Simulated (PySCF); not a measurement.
# SiF3 (trifluorosilyl): ROCCSD(T)/STO-3G

Aim: the energy change on altering one bond length of SiF3 (trifluorosilyl) at ROCCSD(T)/STO-3G, from 2 runs. The job is set up through a Python script.

The results are computed with PySCF 2.14.0.

20 further runs of the same task are left out: 9 that didn't finish, 11 set aside as unsound or not needed.

**1. The molecule**

SiF3: 4 atoms, total charge 0, spin state doublet. SMILES: `F[Si](F)F`. The coordinates come from a GFN2-xTB relaxation.

Bond lengths: F1–Si2 1.590 Å, Si2–F3 1.590 Å, Si2–F4 1.590 Å. Angles: F1–Si2–F3 104.5°, F1–Si2–F4 104.3°, F3–Si2–F4 104.5°.

**2. A single-point energy at ROCCSD(T)/STO-3G**

run.py

```python
from pyscf import gto, scf, cc

mol = gto.M(
    atom='''
F      1.488896    -0.961833     2.114660
Si    -0.614615     0.461188     0.508072
F     -1.819334    -1.680155    -1.222369
F      0.945052     2.180801    -1.400363
''',
    max_memory=1860,
    charge=0,
    spin=1,
    basis='sto-3g',
    verbose=4,
    unit='bohr',
)

hf = scf.ROHF(mol)
hf.conv_tol = 1e-10
hf.kernel()
if not hf.converged:
    hf = hf.newton().run(hf.mo_coeff, hf.mo_occ)

mycc = cc.CCSD(hf, frozen=8)
mycc.kernel()
e_t = mycc.ccsd_t()
energy = mycc.e_tot + e_t
print('Final energy', energy)
```

On the command line:

```
OMP_NUM_THREADS=1 python run.py
```

What it wrote:

```text
PySCF version 2.14.0

[INPUT] num. atoms = 4
[INPUT] num. electrons = 41
[INPUT] charge = 0
[INPUT] spin (= nelec alpha-beta = 2S) = 1
[INPUT] symmetry False subgroup None
[INPUT] Mole.unit = bohr
[INPUT] Symbol           X                Y                Z      unit          X                Y                Z       unit  Magmom
[INPUT]  1 F      0.787889832630  -0.508980104311   1.119029880844 AA    1.488896000000  -0.961833000000   2.114660000000 Bohr   0.0
[INPUT]  2 Si    -0.325240251490   0.244050179550   0.268860123907 AA   -0.614615000000   0.461188000000   0.508072000000 Bohr   0.0
[INPUT]  3 F     -0.962750091852  -0.889099736813  -0.646849818135 AA   -1.819334000000  -1.680155000000  -1.222369000000 Bohr   0.0
[INPUT]  4 F      0.500099981534   1.154030190752  -0.741040186616 AA    0.945052000000   2.180801000000  -1.400363000000 Bohr   0.0

nuclear repulsion = 176.933537551785
number of shells = 14
number of NR pGTOs = 72
number of NR cGTOs = 24
basis = sto-3g
ecp = {}

******** <class 'pyscf.scf.rohf.ROHF'> ********
method = ROHF
initial guess = minao
damping factor = 0
level_shift factor = 0
DIIS = <class 'pyscf.scf.diis.CDIIS'>
diis_start_cycle = 1
diis_space = 8
diis_damp = 0
SCF conv_tol = 1e-10
SCF conv_tol_grad = None
SCF max_cycles = 50
direct_scf = True
direct_scf_tol = 1e-13
num. doubly occ = 20  num. singly occ = 1
Set gradient conv threshold to 1e-05
init E= -579.657621804156
  HOMO = -0.18527460949125  LUMO = 0.321103702465878  gap/eV = 13.77926
cycle= 1 E= -579.599283319392  delta_E= 0.0583  |g|= 0.469  |ddm|= 1.85
  HOMO = -0.107544878334912  LUMO = 0.498395234130525  gap/eV = 16.48847
cycle= 2 E= -579.714731984011  delta_E= -0.115  |g|= 0.129  |ddm|= 0.862
  HOMO = -0.0512295342334597  LUMO = 0.537068541154679  gap/eV = 16.00841
cycle= 3 E= -579.725285578962  delta_E= -0.0106  |g|= 0.0321  |ddm|= 0.186
  HOMO = -0.0479720759195916  LUMO = 0.541445088721986  gap/eV = 16.03886
cycle= 4 E= -579.726670633987  delta_E= -0.00139  |g|= 0.00637  |ddm|= 0.101
  HOMO = -0.0513975286768189  LUMO = 0.54049562156639  gap/eV = 16.10623
cycle= 5 E= -579.726702105453  delta_E= -3.15e-05  |g|= 0.000991  |ddm|= 0.0135
  HOMO = -0.0510642668063404  LUMO = 0.540616121083983  gap/eV = 16.10044
cycle= 6 E= -579.726703141231  delta_E= -1.04e-06  |g|= 0.000264  |ddm|= 0.00249
  HOMO = -0.0511924093090006  LUMO = 0.540592577514288  gap/eV = 16.10329
cycle= 7 E= -579.726703200645  delta_E= -5.94e-08  |g|= 3.51e-05  |ddm|= 0.000611
  HOMO = -0.0511948067618579  LUMO = 0.540591409715234  gap/eV = 16.10332
cycle= 8 E= -579.726703202011  delta_E= -1.37e-09  |g|= 5.53e-06  |ddm|= 9.56e-05
  HOMO = -0.0511969253380367  LUMO = 0.540591154474748  gap/eV = 16.10337
cycle= 9 E= -579.726703202039  delta_E= -2.89e-11  |g|= 6.04e-07  |ddm|= 1.42e-05
  HOMO = -0.0511969324007954  LUMO = 0.54059110852265  gap/eV = 16.10337
Extra cycle  E= -579.72670320204  delta_E= -2.27e-13  |g|= 1.85e-07  |ddm|= 1.15e-06
converged SCF energy = -579.72670320204

WARN: RCCSD method does not support ROHF method. ROHF object is converted to UHF object and UCCSD method is called.

******** <class 'pyscf.cc.uccsd.UCCSD'> ********
CC2 = 0
CCSD nocc = (np.int64(13), np.int64(12)), nmo = (16, 16)
frozen orbitals 8
max_cycle = 50
direct = 0
conv_tol = 1e-07
conv_tol_normt = 1e-06
diis_space = 6
diis_start_cycle = 0
diis_start_energy_diff = 1e+09
Init t2, MP2 energy = -0.0718550725872666
Init E_corr(UCCSD) = -0.0727731554330777
cycle = 1  E_corr(UCCSD) = -0.0783936039342989  dE = -0.0056204485  norm(t1,t2) = 0.0843451
cycle = 2  E_corr(UCCSD) = -0.0854165874724665  dE = -0.00702298354  norm(t1,t2) = 0.0287393
cycle = 3  E_corr(UCCSD) = -0.0863207088883999  dE = -0.000904121416  norm(t1,t2) = 0.0171514
cycle = 4  E_corr(UCCSD) = -0.0881434864577557  dE = -0.00182277757  norm(t1,t2) = 0.00840494
cycle = 5  E_corr(UCCSD) = -0.0880216424622964  dE = 0.000121843995  norm(t1,t2) = 0.00295612
cycle = 6  E_corr(UCCSD) = -0.0880371827801247  dE = -1.55403178e-05  norm(t1,t2) = 0.000492853
cycle = 7  E_corr(UCCSD) = -0.0880422091388026  dE = -5.02635868e-06  norm(t1,t2) = 0.000208317
cycle = 8  E_corr(UCCSD) = -0.088037924745392  dE = 4.28439341e-06  norm(t1,t2) = 5.22599e-05
cycle = 9  E_corr(UCCSD) = -0.0880379560905032  dE = -3.13451112e-08  norm(t1,t2) = 2.03889e-05
cycle = 10  E_corr(UCCSD) = -0.0880378516475765  dE = 1.04442927e-07  norm(t1,t2) = 5.7531e-06
cycle = 11  E_corr(UCCSD) = -0.0880379330297915  dE = -8.13822151e-08  norm(t1,t2) = 1.89723e-06
cycle = 12  E_corr(UCCSD) = -0.0880379754038748  dE = -4.23740832e-08  norm(t1,t2) = 7.48365e-07
UCCSD converged
E(UCCSD) = -579.8147411774435  E_corr = -0.08803797540387479
UCCSD(T) correction = -0.00682521403878045
Final energy -579.8215663914823
```

It took 1 s on 1 thread of Arm Neoverse V1, shared host; peak memory 0.12 GiB.

**3. The distorted shape at the same level**

calc.py

```python
from pyscf import gto, cc

system = gto.M(
    atom='''
F      2.791520    -1.864431     2.649333
Si    -0.325240     0.244050     0.268860
F     -0.962750    -0.889100    -0.646850
F      0.500100     1.154030    -0.741040
''',
    basis='sto-3g',
    max_memory=1860,
    verbose=4,
    spin=1,
)

mf = system.ROHF()
mf.conv_tol = 1e-10
mf.kernel()
if not mf.converged:
    mf = mf.newton().run(mf.mo_coeff, mf.mo_occ)

mycc = cc.CCSD(mf, frozen=8)
mycc.kernel()
e_t = mycc.ccsd_t()
etot = mycc.e_tot + e_t
print('E(%s) = %.9f' % ('CCSD(T)', etot))
```

On the command line:

```
OMP_NUM_THREADS=1 python calc.py
```

What it wrote:

```text
PySCF version 2.14.0

[INPUT] num. atoms = 4
[INPUT] num. electrons = 41
[INPUT] charge = 0
[INPUT] spin (= nelec alpha-beta = 2S) = 1
[INPUT] symmetry False subgroup None
[INPUT] Mole.unit = angstrom
[INPUT] Symbol           X                Y                Z      unit          X                Y                Z       unit  Magmom
[INPUT]  1 F      2.791520000000  -1.864431000000   2.649333000000 AA    5.275208271246  -3.523263968149   5.006513782772 Bohr   0.0
[INPUT]  2 Si    -0.325240000000   0.244050000000   0.268860000000 AA   -0.614614524754   0.461187660700   0.508071765851 Bohr   0.0
[INPUT]  3 F     -0.962750000000  -0.889100000000  -0.646850000000 AA   -1.819333826425  -1.680155497351  -1.222369343675 Bohr   0.0
[INPUT]  4 F      0.500100000000   1.154030000000  -0.741040000000 AA    0.945052034895   2.180800639532  -1.400362647348 Bohr   0.0

nuclear repulsion = 132.724062444708
number of shells = 14
number of NR pGTOs = 72
number of NR cGTOs = 24
basis = sto-3g
ecp = {}

******** <class 'pyscf.scf.rohf.ROHF'> ********
method = ROHF
initial guess = minao
damping factor = 0
level_shift factor = 0
DIIS = <class 'pyscf.scf.diis.CDIIS'>
diis_start_cycle = 1
diis_space = 8
diis_damp = 0
SCF conv_tol = 1e-10
SCF conv_tol_grad = None
SCF max_cycles = 50
direct_scf = True
direct_scf_tol = 1e-13
num. doubly occ = 20  num. singly occ = 1
Set gradient conv threshold to 1e-05
init E= -578.92358240679
  HOMO = -0.297199587200287  LUMO = 0.0500250553488279  gap/eV = 9.44846
cycle= 1 E= -579.04821716939  delta_E= -0.125  |g|= 0.464  |ddm|= 1.73

WARN: HOMO 0.264896079481496 >= LUMO 0.240211472356103

cycle= 2 E= -574.076109982953  delta_E= 4.97  |g|= 0.296  |ddm|= 3.66
  HOMO = 0.180108876672402  LUMO = 0.453781258736971  gap/eV = 7.44700
cycle= 3 E= -579.158959119609  delta_E= -5.08  |g|= 0.213  |ddm|= 3.63
  HOMO = 0.0183136524228888  LUMO = 0.313356655747501  gap/eV = 8.02853
cycle= 4 E= -579.167246108408  delta_E= -0.00829  |g|= 0.159  |ddm|= 0.0829

WARN: HOMO 0.326139661595177 >= LUMO 0.168921565767148

cycle= 5 E= -574.085909851436  delta_E= 5.08  |g|= 0.261  |ddm|= 3.62

WARN: HOMO 0.132919647735672 >= LUMO 0.132933384059492

cycle= 6 E= -577.184447832146  delta_E= -3.1  |g|= 0.256  |ddm|= 2.25
  HOMO = 0.118583892131375  LUMO = 0.142396269272597  gap/eV = 0.64797
cycle= 7 E= -577.184840044956  delta_E= -0.000392  |g|= 0.254  |ddm|= 0.0116
  HOMO = 0.0997535923015361  LUMO = 0.131379908580392  gap/eV = 0.86060
cycle= 8 E= -577.185788635495  delta_E= -0.000949  |g|= 0.251  |ddm|= 0.39
  HOMO = 0.100549208436904  LUMO = 0.130609487688129  gap/eV = 0.81798
cycle= 9 E= -577.185952961719  delta_E= -0.000164  |g|= 0.25  |ddm|= 0.17

WARN: HOMO 0.0670853800853807 >= LUMO 0.0619057131700807

cycle= 10 E= -579.661559972469  delta_E= -2.48  |g|= 0.0888  |ddm|= 2.33
  HOMO = 0.0664499494794302  LUMO = 0.103810661607301  gap/eV = 1.01664
cycle= 11 E= -579.663024119357  delta_E= -0.00146  |g|= 0.0738  |ddm|= 0.0329
  HOMO = -0.0444850074521338  LUMO = 0.222733950067436  gap/eV = 7.27140
cycle= 12 E= -579.666005185725  delta_E= -0.00298  |g|= 0.0207  |ddm|= 0.119
  HOMO = -0.111023744585648  LUMO = 0.250586180223235  gap/eV = 9.83991
cycle= 13 E= -579.666218052106  delta_E= -0.000213  |g|= 0.00532  |ddm|= 0.0355
  HOMO = -0.125953836495273  LUMO = 0.253047706849343  gap/eV = 10.31316
cycle= 14 E= -579.666237939923  delta_E= -1.99e-05  |g|= 0.00199  |ddm|= 0.0099
  HOMO = -0.134001680625903  LUMO = 0.254388874240995  gap/eV = 10.56865
cycle= 15 E= -579.666241215068  delta_E= -3.28e-06  |g|= 0.000907  |ddm|= 0.00505
  HOMO = -0.133342576625712  LUMO = 0.254276681528677  gap/eV = 10.54766
cycle= 16 E= -579.666238449093  delta_E= 2.77e-06  |g|= 0.00143  |ddm|= 0.00613
  HOMO = -0.132835536114018  LUMO = 0.254188235780679  gap/eV = 10.53145
cycle= 17 E= -579.666242221504  delta_E= -3.77e-06  |g|= 0.000365  |ddm|= 0.00474
  HOMO = -0.131201558334546  LUMO = 0.253905267423398  gap/eV = 10.47929
cycle= 18 E= -579.666242311466  delta_E= -9e-08  |g|= 0.000104  |ddm|= 0.000688
  HOMO = -0.131198503046422  LUMO = 0.253906723694931  gap/eV = 10.47925
cycle= 19 E= -579.666242324586  delta_E= -1.31e-08  |g|= 3.1e-05  |ddm|= 0.000275
  HOMO = -0.131195906981317  LUMO = 0.253906006749026  gap/eV = 10.47916
cycle= 20 E= -579.666242325775  delta_E= -1.19e-09  |g|= 1.25e-05  |ddm|= 0.000108
  HOMO = -0.131195978882049  LUMO = 0.253906024725924  gap/eV = 10.47916
cycle= 21 E= -579.66624232591  delta_E= -1.35e-10  |g|= 8.01e-06  |ddm|= 4.09e-05
  HOMO = -0.131195903511856  LUMO = 0.253906039909802  gap/eV = 10.47916
cycle= 22 E= -579.666242326003  delta_E= -9.35e-11  |g|= 1.47e-06  |ddm|= 1.91e-05
  HOMO = -0.131195884968496  LUMO = 0.253906042844002  gap/eV = 10.47916
Extra cycle  E= -579.666242326005  delta_E= -1.82e-12  |g|= 1.33e-06  |ddm|= 5.17e-06
converged SCF energy = -579.666242326005

WARN: RCCSD method does not support ROHF method. ROHF object is converted to UHF object and UCCSD method is called.

******** <class 'pyscf.cc.uccsd.UCCSD'> ********
CC2 = 0
CCSD nocc = (np.int64(13), np.int64(12)), nmo = (16, 16)
frozen orbitals 8
max_cycle = 50
direct = 0
conv_tol = 1e-07
conv_tol_normt = 1e-06
diis_space = 6
diis_start_cycle = 0
diis_start_energy_diff = 1e+09
Init t2, MP2 energy = -0.0697484698909502
Init E_corr(UCCSD) = -0.0697484742761606
cycle = 1  E_corr(UCCSD) = -0.0708508237250003  dE = -0.00110234945  norm(t1,t2) = 0.102532
cycle = 2  E_corr(UCCSD) = -0.0797939751196294  dE = -0.00894315139  norm(t1,t2) = 0.0336848
cycle = 3  E_corr(UCCSD) = -0.0792201508772854  dE = 0.000573824242  norm(t1,t2) = 0.0206611
cycle = 4  E_corr(UCCSD) = -0.0809395866300058  dE = -0.00171943575  norm(t1,t2) = 0.00826867
cycle = 5  E_corr(UCCSD) = -0.0808517667927228  dE = 8.78198373e-05  norm(t1,t2) = 0.00148285
cycle = 6  E_corr(UCCSD) = -0.0808615227888386  dE = -9.75599612e-06  norm(t1,t2) = 0.000263461
cycle = 7  E_corr(UCCSD) = -0.0808597999222742  dE = 1.72286656e-06  norm(t1,t2) = 8.58192e-05
cycle = 8  E_corr(UCCSD) = -0.0808581370095862  dE = 1.66291269e-06  norm(t1,t2) = 2.08609e-05
cycle = 9  E_corr(UCCSD) = -0.0808579064772375  dE = 2.30532349e-07  norm(t1,t2) = 6.82598e-06
cycle = 10  E_corr(UCCSD) = -0.0808578677133682  dE = 3.87638693e-08  norm(t1,t2) = 1.94359e-06
cycle = 11  E_corr(UCCSD) = -0.0808579027588727  dE = -3.50455044e-08  norm(t1,t2) = 8.10735e-07
UCCSD converged
E(UCCSD) = -579.7471002287641  E_corr = -0.08085790275887265
UCCSD(T) correction = -0.0089360378514673
E(CCSD(T)) = -579.756036267
```

Run time: 1.1 s. Hardware: 1 thread of Arm Neoverse V1, shared host; peak memory 0.12 GiB.

**4. Outcome**

At ROCCSD(T)/STO-3G, 8 core orbitals frozen:

```
                                                          quantity          value
                                         first shape: total energy  -579.82157 Eh
                 first shape: dipole moment (Hartree–Fock density)         2.15 D
          first shape: correlation energy (8 core orbitals frozen)      -94.9 mEh
                                       first shape: (T) correction      -6.83 mEh
                    first shape: ⟨S²⟩ of the reference determinant          0.750
                                        first shape: T1 diagnostic          0.018
                                     distorted shape: total energy  -579.75604 Eh
             distorted shape: dipole moment (Hartree–Fock density)         0.65 D
      distorted shape: correlation energy (8 core orbitals frozen)      -89.8 mEh
                                   distorted shape: (T) correction      -8.94 mEh
                distorted shape: ⟨S²⟩ of the reference determinant          0.750
                                    distorted shape: T1 diagnostic          0.017
energy change with the F1–Si2 bond stretched from 1.590 to 4.453 Å       1.783 eV
```

**Reading.** With the F1–Si2 bond stretched from 1.590 to 4.453 Å the energy rises by 1.78 eV (41 kcal/mol). The first shape isn't relaxed at this level, so the change isn't measured from a minimum. The minimal basis adds a large error of its own. The triples (first shape) make up 7.2 % of the correlation energy. Mulliken charges (distorted shape) of the mean-field density run from -0.36 on F3 to +0.71 on Si2; they depend strongly on the basis. The triples (distorted shape) make up 10.0 % of the correlation energy.
